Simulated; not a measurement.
# C₂H₆Cd: an energy map over two coordinates

A grid of calculations on C₂H₆Cd, SMILES [CH3][Cd][CH3], to see where the energy is lowest and how it rises around there.

Computed with an electronic-structure code. Level: RHF/def2-TZVP.

**1. The system as given**

SMILES `[CH3][Cd][CH3]`, 9 atoms, charge 0, spin multiplicity 1.

Atoms are counted from 1 here; the program's logs count them from 0.

Bond lengths: C1–Cd2 2.125 Å, C1–H4 1.109 Å, C1–H5 1.109 Å, C1–H6 1.109 Å, Cd2–C3 2.125 Å, C3–H7 1.109 Å, C3–H8 1.109 Å, C3–H9 1.109 Å. Angles: Cd2–C1–H4 110.6°, Cd2–C1–H5 110.9°, Cd2–C1–H6 110.7°, H4–C1–H5 108.2°, H4–C1–H6 108.1°, H5–C1–H6 108.2°, C1–Cd2–C3 179.7°, Cd2–C3–H7 110.6°, Cd2–C3–H8 110.9°, Cd2–C3–H9 110.7°, H7–C3–H8 108.2°, H7–C3–H9 108.1°, H8–C3–H9 108.2°.

Geometry (Å):

```csv
atom,x (Å),y (Å),z (Å)
C1,-1.0784,1.4065,-1.1722
Cd2,0.0053,0.0024,-0.0020
C3,1.0798,-1.4058,1.1717
H4,-1.9797,0.9346,-1.6135
H5,-0.4528,1.7979,-2.0000
H6,-1.4069,2.2648,-0.5514
H7,0.5957,-2.4025,1.1269
H8,2.1219,-1.5112,0.8074
H9,1.1151,-1.0866,2.2332
```

This geometry comes from a loose relaxation at PBE in a small basis, which is not shown.

**2. Geometry optimisation**

Input file input.yaml:

```yaml
crystal:
  periodic: [false, false, false]
  atoms:
    - { symbol: C, position_ang: [-1.078391, 1.406528, -1.172229] }
    - { symbol: Cd, position_ang: [0.005278, 0.002355, -0.002022] }
    - { symbol: C, position_ang: [1.079844, -1.40583, 1.17172] }
    - { symbol: H, position_ang: [-1.979725, 0.934649, -1.613505] }
    - { symbol: H, position_ang: [-0.452831, 1.797865, -2.000027] }
    - { symbol: H, position_ang: [-1.406893, 2.264753, -0.551445] }
    - { symbol: H, position_ang: [0.595667, -2.402511, 1.126935] }
    - { symbol: H, position_ang: [2.121905, -1.511241, 0.807422] }
    - { symbol: H, position_ang: [1.115146, -1.086567, 2.233162] }
basis:
  gaussian: { orbitals: def2-TZVP }
hamiltonian:
  xc: hf
output:
  forces: true
relax:
  f_tol: 0.003
  max_steps: 120
```

Started as:

```
$ dft run input.yaml --threads 1 --pin off --max-ram 2560MiB --backend cpu --events-out ev --progress --plain --runs-dir out
```

Standard output:

```text
Warning: RAYON_NUM_THREADS=1 ignored (pool sized by the plan → 1); use --threads N
The last accepted step is kept in <dir> (removed where the run ends without a failure and the disk answers)
Engine: dft, x86_64-unknown-linux-gnu
Functional definition: HF
  exchange = exact_x
  correlation = 0
1226 factors; their error is unknown
mean field evaluation 1: about -6693.1710 eV, gradient 3.4e1 eV
mean field evaluation 2: about -6695.4456 eV, gradient 1.6e1 eV
mean field evaluation 4: about -6696.0527 eV, gradient 1.0e0 eV
mean field evaluation 8: about -6696.3648 eV, gradient 1.2e0 eV
mean field evaluation 16: about -6693.4846 eV, gradient 3.4e1 eV
mean field -6696.36578553 eV, -246.0869036587 hartree, gradient 9.9e-6 eV, S^2 0.000000; 0 other end points of the search recorded, 0 dependent functions left out
the calculation of the forces begins
reference -6696.36578553 eV, -246.0869036587 hartree; 19, 19 occupied and 119, 119 virtual orbitals, 1226 factors
relax step   1: F+E_penalty+E_count = -6696.36578553 eV  Δ(F+E_penalty+E_count) = +0.000e0 eV  max|allowed force component| = 7.487e-1 eV/Å  Δτ_max = 0.0000 Å  (31 SCF iters, accepted)
these checks for a lower state are left out or cut short: starts, cluster_reference, orbital_swaps, neighbouring_geometries, increment
1226 factors; their error is unknown
mean field -6696.43562824 eV, -246.0894703309 hartree, gradient 6.8e-6 eV, S^2 0.000000; 0 other end points of the search recorded, 0 dependent functions left out
the calculation of the forces begins
reference -6696.43562824 eV, -246.0894703309 hartree; 19, 19 occupied and 119, 119 virtual orbitals, 1226 factors
relax step   2: F+E_penalty+E_count = -6696.43562824 eV  Δ(F+E_penalty+E_count) = -6.984e-2 eV  max|allowed force component| = 2.392e-1 eV/Å  Δτ_max = 0.0535 Å  (30 SCF iters, accepted)
these checks for a lower state are left out or cut short: starts, cluster_reference, orbital_swaps, neighbouring_geometries, increment
1226 factors; their error is unknown
mean field -6696.44120946 eV, -246.0896754369 hartree, gradient 6.7e-6 eV, S^2 0.000000; 0 other end points of the search recorded, 0 dependent functions left out
the calculation of the forces begins
reference -6696.44120946 eV, -246.0896754369 hartree; 19, 19 occupied and 119, 119 virtual orbitals, 1226 factors
relax step   3: F+E_penalty+E_count = -6696.44120946 eV  Δ(F+E_penalty+E_count) = -5.581e-3 eV  max|allowed force component| = 8.372e-2 eV/Å  Δτ_max = 0.0197 Å  (30 SCF iters, accepted)
these checks for a lower state are left out or cut short: starts, cluster_reference, orbital_swaps, neighbouring_geometries, increment
1226 factors; their error is unknown
mean field evaluation 32: about -6696.4410 eV, gradient 1.2e0 eV
mean field -6696.44194217 eV, -246.0897023635 hartree, gradient 6.5e-6 eV, S^2 0.000000; 0 other end points of the search recorded, 0 dependent functions left out
the calculation of the forces begins
reference -6696.44194217 eV, -246.0897023635 hartree; 19, 19 occupied and 119, 119 virtual orbitals, 1226 factors
relax step   4: F+E_penalty+E_count = -6696.44194217 eV  Δ(F+E_penalty+E_count) = -7.327e-4 eV  max|allowed force component| = 6.374e-4 eV/Å  Δτ_max = 0.0038 Å  (31 SCF iters, accepted)
1226 factors; their error is unknown
mean field -6696.44194217 eV, -246.0897023635 hartree, gradient 6.5e-6 eV, S^2 0.000000; 1 other end points of the search recorded, 0 dependent functions left out
the calculation of the forces begins
reference -6696.44194217 eV, -246.0897023635 hartree; 19, 19 occupied and 119, 119 virtual orbitals, 1226 factors
Total energy: -6696.44194217 eV, -246.0897023635 hartree
Atom 0 at    -1.097804     1.430556    -1.192303 Å, force    -0.000104     0.000043    -0.000029 eV/Å
Atom 1 at     0.000035     0.000015    -0.000014 Å, force     0.000007    -0.000001     0.000007 eV/Å
Atom 2 at     1.097815    -1.430550     1.192301 Å, force    -0.000007    -0.000086     0.000079 eV/Å
Atom 3 at    -1.980246     0.973674    -1.627599 Å, force     0.000104     0.000637    -0.000148 eV/Å
Atom 4 at    -0.482873     1.812007    -2.000559 Å, force    -0.000566     0.000230     0.000022 eV/Å
Atom 5 at    -1.418242     2.272074    -0.587246 Å, force    -0.000155     0.000025    -0.000627 eV/Å
Atom 6 at     0.628987    -2.408000     1.150831 Å, force     0.000548     0.000041     0.000360 eV/Å
Atom 7 at     2.116818    -1.530588     0.833764 Å, force    -0.000131    -0.000346     0.000480 eV/Å
Atom 8 at     1.135511    -1.119186     2.230837 Å, force     0.000304    -0.000545    -0.000144 eV/Å
Dipole moment:     0.000008     0.000003    -0.000004 e Å
```

It took 19 s on 1 thread of Intel Xeon at 2.70GHz, shared host; peak memory 0.26 GiB.

Along the way:

```csv
step,energy from step 1 (eV),largest force component (eV/Å)
1,0.0000,0.7487
2,-0.0698,0.2392
3,-0.0754,0.0837
4,-0.0762,0.0006
```

Distances of close pairs at the start and the end, largest changes first:

```csv
bond,before (Å),after (Å),change (Å)
Cd2–C3,2.125,2.162,+0.037
C1–Cd2,2.125,2.162,+0.037
C1–H6,1.109,1.085,-0.024
C3–H9,1.109,1.085,-0.024
C3–H7,1.109,1.085,-0.024
C1–H4,1.109,1.085,-0.024
C1–H5,1.109,1.085,-0.024
C3–H8,1.109,1.085,-0.024
```

**3. Plan of the scan**

- angle C1–Cd2–C3 (carried through 180): 15 values from 140.0 to 220.0 °
- change of the bonds Cd2–C1, Cd2–C3, all alike: 15 values from −0.238 to 0.368 Å

Nothing else is relaxed (all other coordinates rigid). Energies count from the relaxed molecule at the same level. Points are written as (first, second).

Of the runs on the grid, 3 are shown in the steps below; the others differ only in the two coordinates.

**4. Point (220.0°, 0.281 Å)**

Input file input.yaml:

```yaml
crystal:
  periodic: [false, false, false]
  atoms:
    - { symbol: C, position_ang: [-1.88544, 1.193067, -0.994367] }
    - { symbol: Cd, position_ang: [3.5e-05, 1.5e-05, -1.4e-05] }
    - { symbol: C, position_ang: [0.445928, -1.844934, 1.53767] }
    - { symbol: H, position_ang: [-2.68994, 0.507678, -1.239213] }
    - { symbol: H, position_ang: [-1.584816, 1.698536, -1.905987] }
    - { symbol: H, position_ang: [-2.275157, 1.93839, -0.309136] }
    - { symbol: H, position_ang: [-0.242361, -2.665645, 1.365566] }
    - { symbol: H, position_ang: [1.455702, -2.219782, 1.408176] }
    - { symbol: H, position_ang: [0.335737, -1.523749, 2.568022] }
basis:
  gaussian: { orbitals: def2-TZVP }
hamiltonian:
  xc: hf
output:
  forces: true
```

Started as:

```
$ dft run input.yaml --threads 1 --pin off --max-ram 2560MiB --backend cpu --events-out ev --progress --plain --runs-dir out
```

Standard output:

```text
Warning: RAYON_NUM_THREADS=1 ignored (pool sized by the plan → 1); use --threads N
[... 4 set-up lines as earlier in the session ...]
1226 factors; their error is unknown
mean field evaluation 1: about -6691.6635 eV, gradient 3.6e1 eV
mean field evaluation 2: about -6694.2590 eV, gradient 1.9e1 eV
mean field evaluation 4: about -6695.1464 eV, gradient 1.1e0 eV
mean field evaluation 8: about -6695.4588 eV, gradient 1.2e0 eV
mean field evaluation 16: about -6691.9813 eV, gradient 3.6e1 eV
mean field -6695.45978814 eV, -246.0536088687 hartree, gradient 7.8e-6 eV, S^2 0.000000; 0 other end points of the search recorded, 0 dependent functions left out
the calculation of the forces begins
reference -6695.45978814 eV, -246.0536088687 hartree; 19, 19 occupied and 119, 119 virtual orbitals, 1226 factors
Total energy: -6695.45978814 eV, -246.0536088687 hartree
Atom 0 at    -1.885440     1.193067    -0.994367 Å, force     1.191738    -0.187285     0.145073 eV/Å
Atom 1 at     0.000035     0.000015    -0.000014 Å, force    -1.848793    -0.836290     0.698833 eV/Å
Atom 2 at     0.445928    -1.844934     1.537670 Å, force     0.370887     0.884130    -0.747188 eV/Å
Atom 3 at    -2.689940     0.507678    -1.239213 Å, force     0.249070    -0.256749     0.139316 eV/Å
Atom 4 at    -1.584816     1.698536    -1.905987 Å, force     0.036769    -0.034343     0.053772 eV/Å
Atom 5 at    -2.275157     1.938390    -0.309136 Å, force     0.205066    -0.091652     0.135984 eV/Å
Atom 6 at    -0.242361    -2.665645     1.365566 Å, force    -0.125493     0.233220    -0.271352 eV/Å
Atom 7 at     1.455702    -2.219782     1.408176 Å, force    -0.036866     0.056639    -0.023932 eV/Å
Atom 8 at     0.335737    -1.523749     2.568022 Å, force    -0.042378     0.232330    -0.130505 eV/Å
Dipole moment:     0.384358     0.173869    -0.145270 e Å
```

It took 4.8 s on 1 thread of Intel Xeon at 2.70GHz, shared host; peak memory 0.24 GiB.

On the map this point reads 95 kJ/mol.

**5. Point (208.6°, 0.281 Å)**

Input file input.yaml:

```yaml
crystal:
  periodic: [false, false, false]
  atoms:
    - { symbol: C, position_ang: [-1.721864, 1.33102, -1.109345] }
    - { symbol: Cd, position_ang: [3.5e-05, 1.5e-05, -1.4e-05] }
    - { symbol: C, position_ang: [0.682263, -1.801792, 1.501714] }
    - { symbol: H, position_ang: [-2.559109, 0.708415, -1.406518] }
    - { symbol: H, position_ang: [-1.326194, 1.809862, -1.998771] }
    - { symbol: H, position_ang: [-2.096362, 2.105568, -0.448472] }
    - { symbol: H, position_ang: [0.049049, -2.67304, 1.37173] }
    - { symbol: H, position_ang: [1.707409, -2.098821, 1.30736] }
    - { symbol: H, position_ang: [0.613629, -1.487446, 2.537765] }
basis:
  gaussian: { orbitals: def2-TZVP }
hamiltonian:
  xc: hf
output:
  forces: true
```

Started as:

```
$ dft run input.yaml --threads 1 --pin off --max-ram 2560MiB --backend cpu --events-out ev --progress --plain --runs-dir out
```

Standard output:

```text
Warning: RAYON_NUM_THREADS=1 ignored (pool sized by the plan → 1); use --threads N
[... 4 set-up lines as earlier in the session ...]
1226 factors; their error is unknown
mean field evaluation 1: about -6691.9019 eV, gradient 3.6e1 eV
mean field evaluation 2: about -6694.4628 eV, gradient 1.9e1 eV
mean field evaluation 4: about -6695.3035 eV, gradient 1.1e0 eV
mean field evaluation 8: about -6695.6160 eV, gradient 1.2e0 eV
mean field evaluation 16: about -6692.2200 eV, gradient 3.6e1 eV
mean field -6695.61702111 eV, -246.0593870737 hartree, gradient 8.1e-6 eV, S^2 0.000000; 0 other end points of the search recorded, 0 dependent functions left out
the calculation of the forces begins
reference -6695.61702111 eV, -246.0593870737 hartree; 19, 19 occupied and 119, 119 virtual orbitals, 1226 factors
Total energy: -6695.61702111 eV, -246.0593870737 hartree
Atom 0 at    -1.721864     1.331020    -1.109345 Å, force     1.107799    -0.405032     0.332258 eV/Å
Atom 1 at     0.000035     0.000015    -0.000014 Å, force    -1.391772    -0.629870     0.525733 eV/Å
Atom 2 at     0.682263    -1.801792     1.501714 Å, force     0.078536     0.937061    -0.786013 eV/Å
Atom 3 at    -2.559109     0.708415    -1.406518 Å, force     0.200414    -0.238560     0.138955 eV/Å
Atom 4 at    -1.326194     1.809862    -1.998771 Å, force     0.073002    -0.061823     0.065571 eV/Å
Atom 5 at    -2.096362     2.105568    -0.448472 Å, force     0.181390    -0.109119     0.141695 eV/Å
Atom 6 at     0.049049    -2.673040     1.371730 Å, force    -0.137433     0.203862    -0.231649 eV/Å
Atom 7 at     1.707409    -2.098821     1.307360 Å, force    -0.043670     0.087213    -0.059599 eV/Å
Atom 8 at     0.613629    -1.487446     2.537765 Å, force    -0.068266     0.216267    -0.126951 eV/Å
Dipole moment:     0.274749     0.124312    -0.103817 e Å
```

Wall time 3.4 s (1 thread of Intel Xeon at 2.70GHz, shared host); peak memory 0.24 GiB.

Energy on the map's scale: 80 kJ/mol.

**6. The run at (180.0°, 0.022 Å)**

Input file input.yaml:

```yaml
crystal:
  periodic: [false, false, false]
  atoms:
    - { symbol: C, position_ang: [-1.109007, 1.445101, -1.204425] }
    - { symbol: Cd, position_ang: [3.5e-05, 1.5e-05, -1.4e-05] }
    - { symbol: C, position_ang: [1.108957, -1.445123, 1.204446] }
    - { symbol: H, position_ang: [-1.991448, 0.988208, -1.639713] }
    - { symbol: H, position_ang: [-0.494089, 1.82656, -2.012688] }
    - { symbol: H, position_ang: [-1.429449, 2.286615, -0.599365] }
    - { symbol: H, position_ang: [0.640117, -2.422567, 1.162971] }
    - { symbol: H, position_ang: [2.127963, -1.545172, 0.84592] }
    - { symbol: H, position_ang: [1.146646, -1.133758, 2.242983] }
basis:
  gaussian: { orbitals: def2-TZVP }
hamiltonian:
  xc: hf
output:
  forces: true
```

Started as:

```
$ dft run input.yaml --threads 1 --pin off --max-ram 2560MiB --backend cpu --events-out ev --progress --plain --runs-dir out
```

Standard output:

```text
Warning: RAYON_NUM_THREADS=1 ignored (pool sized by the plan → 1); use --threads N
[... 4 set-up lines as earlier in the session ...]
1226 factors; their error is unknown
mean field evaluation 1: about -6693.0455 eV, gradient 3.5e1 eV
mean field evaluation 2: about -6695.4644 eV, gradient 1.7e1 eV
mean field evaluation 4: about -6696.1216 eV, gradient 1.0e0 eV
mean field evaluation 8: about -6696.4354 eV, gradient 1.2e0 eV
mean field evaluation 16: about -6693.3622 eV, gradient 3.5e1 eV
mean field -6696.43642882 eV, -246.0894997516 hartree, gradient 9.6e-6 eV, S^2 0.000000; 0 other end points of the search recorded, 0 dependent functions left out
the calculation of the forces begins
reference -6696.43642882 eV, -246.0894997516 hartree; 19, 19 occupied and 119, 119 virtual orbitals, 1226 factors
Total energy: -6696.43642882 eV, -246.0894997516 hartree
Atom 0 at    -1.109007     1.445101    -1.204425 Å, force     0.096118    -0.125294     0.104408 eV/Å
Atom 1 at     0.000035     0.000015    -0.000014 Å, force    -0.000072    -0.000036     0.000034 eV/Å
Atom 2 at     1.108957    -1.445123     1.204446 Å, force    -0.096153     0.125282    -0.104394 eV/Å
Atom 3 at    -1.991448     0.988208    -1.639713 Å, force     0.008801    -0.014238     0.010456 eV/Å
Atom 4 at    -0.494089     1.826560    -2.012688 Å, force     0.011428    -0.012778     0.009784 eV/Å
Atom 5 at    -1.429449     2.286615    -0.599365 Å, force     0.009770    -0.011969     0.012270 eV/Å
Atom 6 at     0.640117    -2.422567     1.162971 Å, force    -0.011130     0.011745    -0.011289 eV/Å
Atom 7 at     2.127963    -1.545172     0.845920 Å, force    -0.008512     0.013285    -0.011859 eV/Å
Atom 8 at     1.146646    -1.133758     2.242983 Å, force    -0.010252     0.014002    -0.009409 eV/Å
Dipole moment:     0.000024     0.000011    -0.000010 e Å
```

Wall time 3 s (1 thread of Intel Xeon at 2.70GHz, shared host); peak memory 0.25 GiB.

Energy on the map's scale: 0.5 kJ/mol.

**7. Energy over the grid**

225 points were computed. Energies in kJ/mol, from the relaxed molecule at the same level:

| change of the bonds Cd2–C1, Cd2–C3, all alike (Å) ↓, angle C1–Cd2–C3 (carried through 180) (°) → | 140.0 | 145.7 | 151.4 | 157.1 | 162.9 | 168.6 | 174.3 | 180.0 | 185.7 | 191.4 | 197.1 | 202.9 | 208.6 | 214.3 | 220.0 |
| --- | --- | --- | --- | --- | --- | --- | --- | --- | --- | --- | --- | --- | --- | --- | --- |
| 0.368 | 127 | 119 | 113 | 108 | 104 | 101 | 99 | 98 | 99 | 101 | 104 | 108 | 113 | 119 | 127 |
| 0.324 | 110 | 102 | 96 | 90 | 86 | 83 | 81 | 80 | 81 | 83 | 86 | 90 | 96 | 102 | 110 |
| 0.281 | 95 | 87 | 80 | 74 | 69 | 66 | 64 | 63 | 64 | 66 | 69 | 74 | 80 | 87 | 95 |
| 0.238 | 81 | 72 | 65 | 59 | 54 | 51 | 48 | 48 | 48 | 51 | 54 | 59 | 65 | 72 | 81 |
| 0.195 | 69 | 60 | 52 | 45 | 40 | 37 | 35 | 34 | 35 | 37 | 40 | 45 | 52 | 60 | 69 |
| 0.151 | 58 | 49 | 40 | 34 | 28 | 24 | 22 | 21 | 22 | 24 | 28 | 34 | 40 | 49 | 58 |
| 0.108 | 50 | 40 | 32 | 25 | 19 | 15 | 12 | 12 | 12 | 15 | 19 | 25 | 32 | 40 | 50 |
| 0.065 | 45 | 35 | 26 | 18 | 12 | 8 | 5 | 4 | 5 | 8 | 12 | 18 | 26 | 35 | 45 |
| 0.022 | 44 | 33 | 23 | 15 | 9 | 4 | 1 | 1 | 1 | 4 | 9 | 15 | 23 | 33 | 44 |
| −0.022 | 47 | 35 | 25 | 16 | 10 | 5 | 2 | 1 | 2 | 5 | 10 | 16 | 25 | 35 | 47 |
| −0.065 | 55 | 42 | 31 | 22 | 15 | 10 | 6 | 5 | 6 | 10 | 15 | 22 | 31 | 42 | 55 |
| −0.108 | 69 | 55 | 44 | 34 | 26 | 20 | 17 | 16 | 17 | 20 | 26 | 34 | 44 | 55 | 69 |
| −0.151 | 89 | 75 | 63 | 52 | 43 | 37 | 34 | 32 | 34 | 37 | 43 | 52 | 63 | 75 | 89 |
| −0.195 | 119 | 104 | 90 | 79 | 70 | 63 | 59 | 58 | 59 | 63 | 70 | 79 | 90 | 104 | 119 |
| −0.238 | 158 | 142 | 127 | 115 | 105 | 98 | 93 | 92 | 93 | 98 | 105 | 115 | 127 | 142 | 158 |

On the same grid, largest force on an atom (eV/Å):

```tsv
change of the bonds Cd2–C1, Cd2–C3, all alike (Å) ↓, angle C1–Cd2–C3 (carried through 180) (°) →	140.0	145.7	151.4	157.1	162.9	168.6	174.3	180.0	185.7	191.4	197.1	202.9	208.6	214.3	220.0
0.368	2.22	1.95	1.66	1.35	1.29	1.29	1.29	1.30	1.29	1.29	1.29	1.35	1.66	1.95	2.22
0.324	2.19	1.93	1.64	1.34	1.27	1.28	1.28	1.28	1.28	1.28	1.27	1.34	1.64	1.93	2.19
0.281	2.14	1.89	1.61	1.32	1.24	1.24	1.25	1.25	1.25	1.24	1.24	1.32	1.62	1.89	2.15
0.238	2.08	1.84	1.58	1.29	1.17	1.18	1.18	1.18	1.18	1.18	1.17	1.29	1.58	1.84	2.08
0.195	2.00	1.77	1.53	1.25	1.08	1.08	1.08	1.08	1.08	1.08	1.08	1.25	1.53	1.78	2.00
0.151	1.89	1.68	1.46	1.20	0.94	0.94	0.94	0.94	0.94	0.94	0.94	1.20	1.46	1.69	1.89
0.108	1.75	1.57	1.37	1.14	0.87	0.76	0.75	0.75	0.75	0.76	0.87	1.14	1.37	1.57	1.75
0.065	1.58	1.43	1.26	1.05	0.81	0.56	0.51	0.50	0.51	0.56	0.81	1.05	1.26	1.44	1.58
0.022	1.36	1.26	1.12	0.95	0.74	0.51	0.26	0.19	0.26	0.51	0.74	0.95	1.12	1.26	1.37
−0.022	1.10	1.04	0.95	0.81	0.64	0.45	0.26	0.21	0.26	0.45	0.64	0.82	0.95	1.05	1.10
−0.065	1.46	1.31	1.17	1.03	0.90	0.80	0.72	0.70	0.72	0.80	0.90	1.03	1.17	1.32	1.47
−0.108	2.02	1.87	1.73	1.59	1.47	1.38	1.32	1.30	1.32	1.38	1.47	1.59	1.73	1.88	2.03
−0.151	2.75	2.59	2.44	2.31	2.19	2.10	2.04	2.02	2.04	2.10	2.19	2.31	2.45	2.60	2.76
−0.195	3.68	3.51	3.36	3.22	3.10	3.01	2.95	2.93	2.95	3.01	3.10	3.22	3.36	3.52	3.69
−0.238	4.79	4.61	4.45	4.30	4.17	4.08	4.02	4.00	4.02	4.08	4.17	4.30	4.45	4.61	4.79
```

**8. Summary of results**

| quantity | value |
| --- | --- |
| lowest point | (180.0°, 0.022 Å), 0.5 kJ/mol |
| highest computed point | (220.0°, −0.238 Å), 157 kJ/mol above the lowest |
| largest force on an atom (eV/Å) | 0.19 at (180.0°, 0.022 Å) to 4.79 at (220.0°, −0.238 Å); 0.19 at the lowest point |
| time for the whole task | 15 min on 1 thread, shared host |

What this shows: The lowest computed point is at (180.0°, 0.022 Å), 0.5 kJ/mol from the relaxed molecule at the same level. The grid is coarse, so the lowest point of the scanned range may lie between grid points; coordinates that were held can hide deeper minima. The grid shows no other well, apart from its symmetry copies. The highest computed point, (220.0°, −0.238 Å), lies 157 kJ/mol above the lowest. Round the minimum the two coordinates are nearly uncoupled.
